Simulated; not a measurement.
# TiH2: from a guess to a relaxed structure, part 2 of 2

Where does this trial cell of TiH2 go when cell and atoms are let free?

DFT PBE, scalar-relativistic, plane waves, PAW. The steps go on from the part before.

### 4 Spin check on a coarse mesh

Input file input.yaml:

```yaml
crystal:
  lattice:
    - [2.9348127667, 0.0, 0.0]
    - [-1.4674063834, 2.5416224113, 0.0]
    - [0.0, 0.0, 3.3474787396]
  atoms:
    - { symbol: Ti, position: [0.0, 0.0, 0.5], spin: 1.0 }
    - { symbol: H, position: [0.6666666667, 0.3333333333, 0.0] }
    - { symbol: H, position: [0.0, 0.0, 0.0] }
basis:
  ecutwfc: 420
kpoints:
  mp_grid: { grid: [6, 6, 6] }
hamiltonian:
  xc: pbe
scf:
  occupations: { method: gaussian, width: 0.1 }
  lower_state_search: "off"
output:
  forces: true
  stress: true
  eigenvalues: true
  populations: true
magnetization:
  spin_polarized: true
```

Started as:

```bash
$ dft run input.yaml --threads 1 --pin off --max-ram 2560MiB --backend cpu --events-out ev --progress --plain --runs-dir out
```

Output, cut to the lines that bear on the results:

```text
[...]
SCF converged after 17 iterations
Magnetization: -0.0000 μB (7.0000 up, 7.0000 down)
Absolute magnetization: 0.0000 μB (∫|ρ↑−ρ↓|, with the PAW one-centre terms)
Spin contamination: 0.0000 ħ² per cell (⟨S²⟩ above its minimum at these occupations)
Per-site moments (μB) at R_I (Å): [(4.171455607822596e-8, 0.6904174900425001), (2.6141370172365126e-7, 0.6989461631093001), (-1.411589660741649e-7, 0.6904174900425001)]
[...]
  P = ⅓ Tr σ = -0.0229 GPa (-0.229 kbar)
--- Band table (eV; the first three rows and the last of 56) ---
  k-point 0 ↑: bands = ["-47.1040", "-23.4849", "-23.0438", "-23.0438", "-0.1781", "6.7447", "10.6697", "10.6697", "12.3193", "12.3193", "15.8519", "16.5879"]
[...]
--- Löwdin populations: 3 sites ---
  site symbol       q [e]    m [muB]
     0     Ti     11.5984    -0.0000
     1      H      1.0964     0.0000
     2      H      1.2104    -0.0000
  spilling = 0.006769 (of n_electrons = 14.000000)
```

Run time: 3.9 s. Hardware: 1 thread of Arm Neoverse V2, shared host; peak memory 0.27 GiB.

Site by site:

| atom | Löwdin electrons |
| --- | --- |
| Ti1 | 11.60 |
| H2 | 1.10 |
| H3 | 1.21 |

The same cell is solved with trial moments on Ti. The largest site moment that stays is 0.00 μB and the cell's total 0.00 μB. The workflow keeps spin only above 0.25 μB on a site, so the next run goes without spin.

### 5 Relaxation on the finer mesh

The end of the coarse run is made exact in the group found at a tolerance of 0.06 Å and reduced to its primitive cell, now 3 atoms.

Input file input.yaml:

```yaml
crystal:
  lattice:
    - [2.9348127667, 0.0, 0.0]
    - [-1.4674063834, 2.5416224113, 0.0]
    - [0.0, 0.0, 3.3474787396]
  atoms:
    - { symbol: Ti, position: [0.0, 0.0, 0.5] }
    - { symbol: H, position: [0.6666666667, 0.3333333333, 0.0] }
    - { symbol: H, position: [0.0, 0.0, 0.0] }
basis:
  ecutwfc: 420
kpoints:
  mp_grid: { grid: [18, 18, 14] }
hamiltonian:
  xc: pbe
scf:
  occupations: { method: gaussian, width: 0.1 }
output:
  forces: true
  stress: true
  eigenvalues: true
  write_density: true
  write_potential: true
  elf: true
  volumetric_format: npy
relax:
  adjacent_minimum: "off"
  f_tol: 0.01
  max_steps: 80
  cell: { stress_tol: 0.05 }
```

Started as:

```bash
$ dft run input.yaml --threads 1 --pin off --max-ram 2560MiB --backend cpu --events-out ev --progress --plain --runs-dir out
```

Output:

```text
Warning: RAYON_NUM_THREADS=1 ignored (pool sized by the plan → 1); use --threads N
Engine: dft, aarch64-unknown-linux-gnu
Pseudopotentials: kind: paw
Pseudopotential: Ti, paw, valence charge 12, recommended cutoff 420 eV (normal), Ti.paw
Pseudopotential: H, paw, valence charge 1, recommended cutoff 420 eV (normal), H.paw
Functional definition: PBE
  parameter kappa = 0.804
  parameter beta = 0.06672455060314922
  exchange = pbe_x(kappa = kappa, mu = beta*pi^2/3)
  correlation = pbe_c(beta = beta)
Crystal: 3 atoms, lattice volume = 24.969 Å³
Basis set: ecut = 420 eV, 467 PW (Γ), exchange–correlation on 40×40×48 points (8 copies of the dense FFT grid, shifted against one another)
Bands: 11, of which v1, the nominal top of the filled ones, is band 7 counted from 1 (6 counted from 0)
Symmetry: 12 space group operations
Space group: P-6m2 (ITA 187), of the structure as read, at distance tolerance 2.9e-5 Å
k-points: 296 of 4536 (time reversal used)
Non-local potential: Ti, projectors of the file, l = 0: 3, l = 1: 2, l = 2: 3, l = 3: 1
Non-local potential: H, projectors of the file, l = 0: 2, l = 1: 1
PAW form: soft (Blöchl's): semilocal exchange-correlation on the pseudo side does not see the compensation charge
PAW one-centre angular grid: Ti, 590 points (default); XC on 64 Gauss nodes
PAW one-centre angular grid: H, 110 points (default); XC on 64 Gauss nodes
Initial density: superposition of atomic densities (neutral atoms: chi_scale 0, normalization atom), corrected by the library's trained network
Initial wavefunctions: pseudopotential atomic-orbital guess
Functional: x = pbe(κ = 0.804, μ = 0.2195149727645171), c = pbe(β = 0.06672455060314922)
SCF iter   1: F=—  HF=-2530.349605 eV  |F-HF|=—  |Δ(HF+E_count)|=         —  Δρ=4.55e-3  dr2=4.24e-3  ethr=1.77e-3  ⟨swp⟩=4.1  Hψ=17133  notcnv=0
preconditioner: auto → none  [metal: Δε(μ)=0.006 eV  Ē_g=5.656 eV  σ=0.100 eV  W_gap=0.03  n_scr=8 (ndim 8)  ℏωp=18.2 eV  f_vac=0.000  D(μ)=1.28/eV (n_scr^D=8)  sad-step TF]
SCF iter   2: F=—  HF=-2530.349023 eV  |F-HF|=—  |Δ(HF+E_count)|=   5.82e-4  Δρ=2.63e-3  dr2=1.77e-3  ethr=3.03e-5  ⟨swp⟩=1.0  Hψ=5624  notcnv=0
SCF iter   3: F=—  HF=-2530.348751 eV  |F-HF|=—  |Δ(HF+E_count)|=   2.72e-4  Δρ=4.60e-4  dr2=4.10e-5  ethr=1.27e-5  ⟨swp⟩=2.0  Hψ=4041  notcnv=0
SCF iter   4: F=—  HF=-2530.348736 eV  |F-HF|=—  |Δ(HF+E_count)|=   1.53e-5  Δρ=9.82e-5  dr2=1.07e-6  ethr=2.93e-7  ⟨swp⟩=2.2  Hψ=4367  notcnv=0
iter 5 did not close the SCF: its close was put off for the readings that it lacked (scf_convergence_deferred on its scf_iter line)
SCF iter   5: F=-2530.348736 eV  HF=-2530.348736 eV  |F-HF|=3.90e-9  |Δ(HF+E_count)|=   6.61e-7  Δρ=1.40e-5  dr2=1.85e-8  ethr=7.61e-9  ⟨swp⟩=2.3  Hψ=4032  notcnv=0
SCF iter   6: F=-2530.348736 eV  HF=-2530.348736 eV  |F-HF|=8.69e-10  |Δ(HF+E_count)|=   7.35e-9  Δρ=2.49e-6  dr2=1.35e-9  ethr=1.32e-10  ⟨swp⟩=4.7  Hψ=15479  notcnv=0
SCF 1 converged in 6 iterations: F = -2530.348736 eV  dr2 = 1.35e-9
relax step   1: F+E_penalty+E_count = -2530.34873627 eV  Δ(F+E_penalty+E_count) = +0.000e0 eV  max|allowed force component| = 6.129e-17 eV/Å  Δτ_max = 0.0000 Å  P = -0.079 GPa  Ω = 24.969 Å³  (6 SCF iters, dr2 threshold 1.00e-7 eV, accepted)
Crystal: 3 atoms, lattice volume = 25.149 Å³
Initial density: handed on by an earlier stage of this run
Initial wavefunctions: those handed on with the density
iter 1 solved again at ethr=6.89e-6 eV; its pass at ethr=3.10e-3 eV (dr2=9.64e-4 eV) is discarded
SCF iter   1: F=—  HF=-2530.349485 eV  |F-HF|=—  |Δ(HF+E_count)|=         —  Δρ=1.58e-3  dr2=9.90e-4  ethr=6.89e-6  ⟨swp⟩=1.4  Hψ=20957  notcnv=0
preconditioner: auto → none  [metal: Δε(μ)=0.015 eV  Ē_g=5.626 eV  σ=0.100 eV  W_gap=0.09  n_scr=8 (ndim 8)  ℏωp=18.1 eV  f_vac=0.000  D(μ)=1.26/eV (n_scr^D=8)]
SCF iter   2: F=—  HF=-2530.349216 eV  |F-HF|=—  |Δ(HF+E_count)|=   2.69e-4  Δρ=4.30e-4  dr2=3.26e-5  ethr=6.89e-6  ⟨swp⟩=2.0  Hψ=3829  notcnv=0
SCF iter   3: F=—  HF=-2530.349215 eV  |F-HF|=—  |Δ(HF+E_count)|=   1.38e-6  Δρ=1.43e-4  dr2=2.00e-6  ethr=2.33e-7  ⟨swp⟩=2.0  Hψ=3822  notcnv=0
iter 4 did not close the SCF: its close was put off for the readings that it lacked (scf_convergence_deferred on its scf_iter line)
SCF iter   4: F=-2530.349216 eV  HF=-2530.349216 eV  |F-HF|=1.34e-8  |Δ(HF+E_count)|=   1.58e-6  Δρ=1.40e-5  dr2=2.44e-8  ethr=1.43e-8  ⟨swp⟩=2.1  Hψ=3900  notcnv=0
iter 5 did not close the SCF: its close was put off for the readings that it lacked (scf_convergence_deferred on its scf_iter line)
SCF iter   5: F=-2530.349216 eV  HF=-2530.349216 eV  |F-HF|=2.79e-10  |Δ(HF+E_count)|=   1.54e-8  Δρ=1.56e-6  dr2=3.55e-10  ethr=1.74e-10  ⟨swp⟩=2.2  Hψ=4375  notcnv=0
SCF iter   6: F=-2530.349216 eV  HF=-2530.349216 eV  |F-HF|=7.28e-12  |Δ(HF+E_count)|=  7.82e-11  Δρ=3.43e-7  dr2=2.03e-11  ethr=2.54e-12  ⟨swp⟩=4.0  Hψ=14445  notcnv=0
SCF 2 converged in 6 iterations: F = -2530.349216 eV  dr2 = 2.03e-11
relax step   2: F+E_penalty+E_count = -2530.34921638 eV  Δ(F+E_penalty+E_count) = -4.801e-4 eV  max|allowed force component| = 5.011e-17 eV/Å  Δτ_max = 0.0000 Å  P = -0.418 GPa  Ω = 25.149 Å³  energy of the carried Pulay correction = -1.913e-4 eV  (6 SCF iters, dr2 threshold 3.00e-7 eV, accepted)
Crystal: 3 atoms, lattice volume = 25.024 Å³
iter 1 solved again at ethr=1.25e-7 eV; its pass at ethr=3.10e-3 eV (dr2=1.74e-5 eV) is discarded
SCF iter   1: F=—  HF=-2530.349508 eV  |F-HF|=—  |Δ(HF+E_count)|=         —  Δρ=3.19e-4  dr2=1.84e-5  ethr=1.25e-7  ⟨swp⟩=2.0  Hψ=21218  notcnv=0
preconditioner: auto → none  [metal: Δε(μ)=0.013 eV  Ē_g=5.637 eV  σ=0.100 eV  W_gap=0.07  n_scr=8 (ndim 8)  ℏωp=18.2 eV  f_vac=0.000  D(μ)=1.26/eV (n_scr^D=8)]
SCF iter   2: F=—  HF=-2530.349503 eV  |F-HF|=—  |Δ(HF+E_count)|=   4.46e-6  Δρ=1.38e-4  dr2=3.24e-6  ethr=1.25e-7  ⟨swp⟩=2.0  Hψ=3704  notcnv=0
iter 3 did not close the SCF: its close was put off for the readings that it lacked (scf_convergence_deferred on its scf_iter line)
SCF iter   3: F=-2530.349503 eV  HF=-2530.349503 eV  |F-HF|=4.17e-8  |Δ(HF+E_count)|=   2.15e-7  Δρ=2.19e-5  dr2=8.72e-8  ethr=2.31e-8  ⟨swp⟩=2.0  Hψ=3612  notcnv=0
iter 4 did not close the SCF: its close was put off for the readings that it lacked (scf_convergence_deferred on its scf_iter line)
SCF iter   4: F=-2530.349503 eV  HF=-2530.349503 eV  |F-HF|=2.51e-10  |Δ(HF+E_count)|=   4.38e-9  Δρ=3.87e-6  dr2=2.04e-9  ethr=6.23e-10  ⟨swp⟩=2.7  Hψ=5008  notcnv=0
iter 5 did not close the SCF: its close was put off for the readings that it lacked (scf_convergence_deferred on its scf_iter line)
SCF iter   5: F=-2530.349503 eV  HF=-2530.349503 eV  |F-HF|=1.23e-11  |Δ(HF+E_count)|=  5.08e-10  Δρ=5.04e-7  dr2=3.69e-11  ethr=1.45e-11  ⟨swp⟩=2.1  Hψ=4330  notcnv=0
SCF iter   6: F=-2530.349503 eV  HF=-2530.349503 eV  |F-HF|=9.09e-13  |Δ(HF+E_count)|=  5.91e-12  Δρ=9.91e-8  dr2=1.12e-12  ethr=1.00e-12  ⟨swp⟩=4.0  Hψ=12474  notcnv=0
SCF 3 converged in 6 iterations: F = -2530.349503 eV  dr2 = 1.12e-12
relax step   3: F+E_penalty+E_count = -2530.34950342 eV  Δ(F+E_penalty+E_count) = -2.870e-4 eV  max|allowed force component| = 4.973e-17 eV/Å  Δτ_max = 0.0000 Å  P = +0.025 GPa  Ω = 25.024 Å³  energy of the carried Pulay correction = -6.344e-5 eV  (6 SCF iters, dr2 threshold 3.00e-7 eV, accepted)
Crystal: 3 atoms, lattice volume = 25.029 Å³
iter 1 solved again at ethr=2.85e-9 eV; its pass at ethr=3.10e-3 eV (dr2=3.99e-7 eV) is discarded
SCF iter   1: F=—  HF=-2530.349502 eV  |F-HF|=—  |Δ(HF+E_count)|=         —  Δρ=3.92e-5  dr2=4.30e-7  ethr=2.85e-9  ⟨swp⟩=2.1  Hψ=20298  notcnv=0
preconditioner: auto → none  [metal: Δε(μ)=0.013 eV  Ē_g=5.635 eV  σ=0.100 eV  W_gap=0.08  n_scr=8 (ndim 8)  ℏωp=18.2 eV  f_vac=0.000  D(μ)=1.27/eV (n_scr^D=8)]
SCF iter   2: F=—  HF=-2530.349499 eV  |F-HF|=—  |Δ(HF+E_count)|=   2.95e-6  Δρ=1.31e-5  dr2=3.00e-8  ethr=2.85e-9  ⟨swp⟩=2.0  Hψ=4789  notcnv=0
iter 3 did not close the SCF: its close was put off for the readings that it lacked (scf_convergence_deferred on its scf_iter line)
SCF iter   3: F=-2530.349499 eV  HF=-2530.349499 eV  |F-HF|=2.15e-10  |Δ(HF+E_count)|=   6.23e-9  Δρ=2.85e-6  dr2=8.93e-10  ethr=2.14e-10  ⟨swp⟩=2.0  Hψ=3878  notcnv=0
iter 4 did not close the SCF: its close was put off for the readings that it lacked (scf_convergence_deferred on its scf_iter line)
SCF iter   4: F=-2530.349499 eV  HF=-2530.349499 eV  |F-HF|=5.00e-12  |Δ(HF+E_count)|=  2.52e-10  Δρ=6.49e-7  dr2=5.09e-11  ethr=6.38e-12  ⟨swp⟩=1.7  Hψ=3874  notcnv=0
iter 5 did not close the SCF: its close was put off for the readings that it lacked (scf_convergence_deferred on its scf_iter line)
SCF iter   5: F=-2530.349499 eV  HF=-2530.349499 eV  |F-HF|=1.36e-12  |Δ(HF+E_count)|=  1.59e-11  Δρ=8.91e-8  dr2=1.11e-12  ethr=1.00e-12  ⟨swp⟩=1.5  Hψ=3524  notcnv=0
SCF iter   6: F=-2530.349499 eV  HF=-2530.349499 eV  |F-HF|=4.55e-13  |Δ(HF+E_count)|=  9.09e-13  Δρ=1.22e-8  dr2=1.76e-14  ethr=1.00e-12  ⟨swp⟩=3.5  Hψ=11696  notcnv=0
SCF 4 converged in 6 iterations: F = -2530.349499 eV  dr2 = 1.76e-14
relax step   4: F+E_penalty+E_count = -2530.34949858 eV  Δ(F+E_penalty+E_count) = +4.837e-6 eV  max|allowed force component| = 6.168e-17 eV/Å  Δτ_max = 0.0000 Å  P = -0.000 GPa  Ω = 25.029 Å³  energy of the carried Pulay correction = -6.890e-5 eV  (6 SCF iters, accepted)
Initial wavefunctions: pseudopotential atomic-orbital guess (no wavefunctions were taken with the density)
iter 1 solved again at ethr=2.53e-9 eV; its pass at ethr=3.10e-3 eV (dr2=3.54e-7 eV) is discarded
SCF iter   1: F=—  HF=-2530.349517 eV  |F-HF|=—  |Δ(HF+E_count)|=         —  Δρ=2.01e-4  dr2=2.18e-7  ethr=2.53e-9  ⟨swp⟩=2.8  Hψ=26073  notcnv=0
preconditioner: auto → none  [metal: Δε(μ)=0.013 eV  Ē_g=5.635 eV  σ=0.100 eV  W_gap=0.08  n_scr=8 (ndim 8)  ℏωp=18.2 eV  f_vac=0.000  D(μ)=1.26/eV (n_scr^D=8)]
SCF iter   2: F=—  HF=-2530.349552 eV  |F-HF|=—  |Δ(HF+E_count)|=   3.56e-5  Δρ=1.01e-4  dr2=5.40e-8  ethr=1.56e-9  ⟨swp⟩=2.0  Hψ=4686  notcnv=0
SCF iter   3: F=—  HF=-2530.349565 eV  |F-HF|=—  |Δ(HF+E_count)|=   1.28e-5  Δρ=4.10e-6  dr2=2.05e-9  ethr=3.86e-10  ⟨swp⟩=1.6  Hψ=3752  notcnv=0
SCF iter   4: F=—  HF=-2530.349565 eV  |F-HF|=—  |Δ(HF+E_count)|=   1.01e-8  Δρ=8.46e-7  dr2=7.85e-11  ethr=1.46e-11  ⟨swp⟩=2.0  Hψ=3924  notcnv=0
iter 5 did not close the SCF: its close was put off for the readings that it lacked (scf_convergence_deferred on its scf_iter line)
SCF iter   5: F=-2530.349565 eV  HF=-2530.349565 eV  |F-HF|=1.36e-12  |Δ(HF+E_count)|=  8.19e-12  Δρ=3.49e-7  dr2=1.15e-11  ethr=1.00e-12  ⟨swp⟩=1.3  Hψ=3351  notcnv=0
SCF iter   6: F=-2530.349565 eV  HF=-2530.349565 eV  |F-HF|=9.09e-13  |Δ(HF+E_count)|=  3.18e-12  Δρ=1.57e-8  dr2=2.63e-14  ethr=1.00e-12  ⟨swp⟩=3.9  Hψ=12271  notcnv=0
SCF 5 converged in 6 iterations: F = -2530.349565 eV  dr2 = 2.63e-14
relax step   5: F+E_penalty+E_count = -2530.34956524 eV  Δ(F+E_penalty+E_count) = -6.667e-5 eV  max|allowed force component| = 5.532e-17 eV/Å  Δτ_max = 0.0000 Å  P = +0.000 GPa  Ω = 25.029 Å³  stress off target by 5.65e-3 GPa  SCF on the basis re-selected at this cell (its energy is not comparable with the rows above)  (6 SCF iters)
basis re-selected at this cell: Δ(F+E_penalty+E_count) = -6.667e-5 eV, ΔP = +0.001 GPa vs the last step (what re-selecting the basis moved, of the pressure what is left beyond the Pulay correction that the steps carried, after the strain that the cell walked since its last selection, with what the two solves' SCF thresholds leave and, on support functions, any second-order correction that the steps lacked; it is no measure of the basis error at this ecutwfc). This SCF's stress stands 5.65e-3 GPa from its target on what of the cell is left free (relax.cell.stress_tol is 5.00e-2 GPa) and its largest allowed force component is 5.53e-17 eV/Å (relax.f_tol is 1.00e-2 eV/Å): within both
SCF converged after 6 iterations
Free energy (F): -2530.349565 eV
Harris-Foulkes:  -2530.349565 eV  (|F-HF|=9.09e-13)
Internal energy: -2530.343241 eV  (E = F + TS)
E sigma→0 (E₀):  -2530.346403 eV
Entropy (-TS):   -0.006324 eV (-2.108 meV/atom)
Fermi energy:    9.985965 eV
--- Per-component energies (eV) ---
  E_band       = -196.644974
  E_kinetic    = 300.171525
  E_local      = -986.628470  (includes V_loc(G=0)·N_el)
  E_nonlocal   = 11.172028
  E_hartree    = 398.198135
  E_xc         = -115.469384
  E_vxc        = -145.309056  (∫ρ·V_xc dr)
  E_paw        = -1048.801253  (= ΣΔE_a)
  E_vpaw       = -172.445147  (= ΣTr[D̂ρ^β])
  E_aug_tail   = -0.002123  (compensation charges beyond the density's cutoff)
  E_ewald      = -1088.983699
  E_smearing   = -0.006324  (= −TS)
  E_closure    = 0.000000  (closes the sum)
  Σ components = -2530.349565   (vs F -2530.349565, Δ=0.00e0)
--- Forces (eV/Å), atoms counted from 1 ---
  atom   1  Ti    -0.00000000     0.00000000    -0.00000000
  atom   2  H      0.00000000     0.00000000    -0.00000000
  atom   3  H      0.00000000    -0.00000000     0.00000000
  max |Σ_I F_I| component: 8.38e-17 eV/Å
--- Stress (GPa, compression-positive) ---
        0.003275      -0.000000       0.000000
       -0.000000       0.003275       0.000000
        0.000000       0.000000      -0.005653
  P = ⅓ Tr σ = 0.0003 GPa (0.003 kbar)
--- Band table (eV; the first three rows and the last of 296) ---
  k-point 0: bands = ["-47.1723", "-23.5274", "-23.1301", "-23.1301", "-0.1844", "6.6818", "10.5936", "10.5936", "12.2546", "12.2546", "15.7918"]
  k-point 1: bands = ["-47.1717", "-23.5369", "-23.1297", "-23.1297", "-0.1056", "6.7131", "10.6011", "10.6011", "12.2222", "12.2222", "15.0328"]
  k-point 2: bands = ["-47.1699", "-23.5636", "-23.1287", "-23.1287", "0.1234", "6.7928", "10.6221", "10.6221", "12.1332", "12.1332", "13.9555"]
  k-point 295: bands = ["-47.0818", "-23.6245", "-23.4354", "-23.4321", "5.4058", "7.3404", "8.7648", "9.8103", "10.1155", "11.8563", "13.8184"]
--- Relaxed structure (4 steps of the walk, 4 accepted, 1 SCFs on fresh bases) ---
  F+E_penalty+E_count = -2530.34956524 eV   max|allowed force component| = 5.532e-17 eV/Å   (the final SCF, on the basis selected at the relaxed cell)
  cell:  # Å, volume = 25.0294 Å³
    - [2.944608834398802, 2.8963823189598126e-11, -1.7726754831077938e-34]
    - [-1.4723044172244846, 2.5501060547829666, -9.279682596356968e-35]
    - [-2.021932560465239e-34, -2.38955666236801e-34, 3.333228452752001]
  atoms:
    - { symbol: Ti, position: [-1.6447748512725936e-17, 3.439370846915193e-33, 0.5] }
    - { symbol: H, position: [0.6666666666666666, 0.33333333333333337, 0.0] }
    - { symbol: H, position: [-1.644774851272594e-17, -4.8833172367341085e-34, -2.967364920549937e-67] }
```

It took 45 s on 1 thread of Arm Neoverse V2, shared host; peak memory 0.41 GiB.

Relaxation path:

| step | energy from step 1 (eV/cell) | largest force component (eV/Å) | pressure (GPa) | volume (Å³) |
| --- | --- | --- | --- | --- |
| 1 | 0.0000 | 0.0000 | -0.08 | 24.97 |
| 2 | -0.0005 | 0.0000 | -0.42 | 25.15 |
| 3 | -0.0008 | 0.0000 | 0.03 | 25.02 |
| 4 | -0.0008 | 0.0000 | 0.00 | 25.03 |
| 5 | -0.0008 | 0.0000 | 0.00 | 25.03 |

Step 1 is the start. Step 5 repeats the geometry before it on a plane-wave basis chosen anew for that cell, so its energy need not be comparable with the rows above.

|  | before | after | change |
| --- | --- | --- | --- |
| a (Å) | 2.935 | 2.945 | +0.3 % |
| b (Å) | 2.935 | 2.945 | +0.3 % |
| c (Å) | 3.347 | 3.333 | -0.4 % |
| volume (Å³/atom) | 8.32 | 8.34 | +0.2 % |
| shortest distance (Å) | 1.674 | 1.667 | -0.4 % |
| space group (0.01 Å) | P-6m2 | P-6m2 | same |

The run keeps the 12 symmetry operations of the start, so it could not have lowered the symmetry.

Density in a lattice plane of the grid's cell (edges 2.94 and 3.33 Å, at 0.000 of the third edge), which holds Ti and H.

Ten even steps from '0' (0.13 e/Å³) to '9' (10.13 e/Å³):
```
1100000000000000000001
0000000000000000000000
0000000000000000000000
0000000000000000000000
1000000000000000000000
2211000000000000000112
5432100000000000001234
8764210000000000012467
9986420000000000024689
9986421000000000124689
9986420000000000024689
8764210000000000012467
5432100000000000001234
2211000000000000000112
1000000000000000000000
0000000000000000000000
0000000000000000000000
0000000000000000000000
1100000000000000000001
2110000000000000000011
```
Columns run along the first of these edges and rows up along the second, over one cell in 22 and 20 even steps from the bottom left corner. Atoms in the plane (fractional): Ti at (1.00, 0.50), H at (1.00, 1.00).

ELF in the same plane.

Ten even steps from ' ' (0.00) to '@' (1.00):
```
@@@@@@@@%%**==------------------==**%%@@@@@@
@@@@@@%%**++--::::::------::::::--++**%%@@@@
******++==--::::::::::::::::::::::--==++****
==----::............::::::............::----
==----::..      ....::::::....      ..::----
****++==::..    ....::::::....    ..::==++**
******++==::........::::::........::==++****
--==++++++==--......::::::......--==++++++==
....--++**++==::::::::--::::::::==++**++--..
    ::++****==::::::::--::::::::==****++::  
....--++**++==::::::::--::::::::==++**++--..
--==++++++==--......::::::......--==++++++==
******++==::........::::::........::==++****
****++==::..    ....::::::....    ..::==++**
==----::..      ....::::::....      ..::----
==----::............::::::............::----
******++==--::::::::::::::::::::::--==++****
@@@@@@%%**++--::::::------::::::--++**%%@@@@
@@@@@@@@%%**==------------------==**%%@@@@@@
@@@@@@@@%%##++------------------++##%%@@@@@@
```
Columns run along the first of these edges and rows up along the second, over one cell in 22 and 20 even steps from the bottom left corner. Atoms in the plane (fractional): Ti at (1.00, 0.50), H at (1.00, 1.00).

Both are smooth fields of the valence electrons: close to the nuclei they are not physical.

The highest ELF values outside the cores: 1.00 at H; 0.69 between the atoms, 1.7 Å from Ti.

### 6 A further run, with the input changed

Changes to input.yaml since step 5:

```diff
@@ -12,3 +12,3 @@
 kpoints:
-  mp_grid: { grid: [18, 18, 14] }
+  mp_grid: { grid: [18, 18, 14], kspacing: 0.3 }
 hamiltonian:
@@ -17,10 +17,7 @@
   occupations: { method: gaussian, width: 0.1 }
+  max_iter: 100
 output:
   forces: true
+  eigenvalues: true
   stress: true
-  eigenvalues: true
-  write_density: true
-  write_potential: true
-  elf: true
-  volumetric_format: npy
 relax:
```

Started as:

```bash
$ dft run input.yaml --threads 1 --pin off --max-ram 2560MiB --backend cpu --events-out ev --progress --plain --runs-dir out
```

Output:

```text
Error: invalid value for `kpoints.mp_grid.kspacing`: mutually exclusive with `grid` — set one or the other
```

Wall time 0.05 s (1 thread of Arm Neoverse V2, shared host); peak memory 0.072 GiB.

### 7 Why it ended so

Nothing was computed: the input was turned down at the start. It says: «invalid value for `kpoints.mp_grid.kspacing`: mutually exclusive with `grid` — set one or the other»

In the input, kpoints.mp_grid.kspacing is 0.3. The k-point mesh is ill-defined.

Remedy: delete kpoints.mp_grid.kspacing.

### 8 What came out

What follows sums up all 2 parts. Changes of volume or cell count from the first structure of part 1.

| quantity | value |
| --- | --- |
| symmetry at the end (tolerance 0.05 Å) | space group P-6m2 (No. 187) |
| conventional cell | a = 2.945 Å, b = 2.945 Å, c = 3.333 Å, α = 90.00°, β = 90.00°, γ = 120.00° |
| volume | 8.34 Å³/atom |
| energy over the elements (uncorrected; H, N, O, F and Cl as molecules) | +0.35 eV/atom |
| gap on the mesh | none (metal) |

What this shows: The space group P-6m2 (No. 187) is kept, and the volume per atom shrinks by 25.8 % from the first guess. The formation energy is positive, so the separate elements lie lower. No finished test with a distortion of lower symmetry is shown, so the end may be a saddle point. Other magnetic orders were not searched.
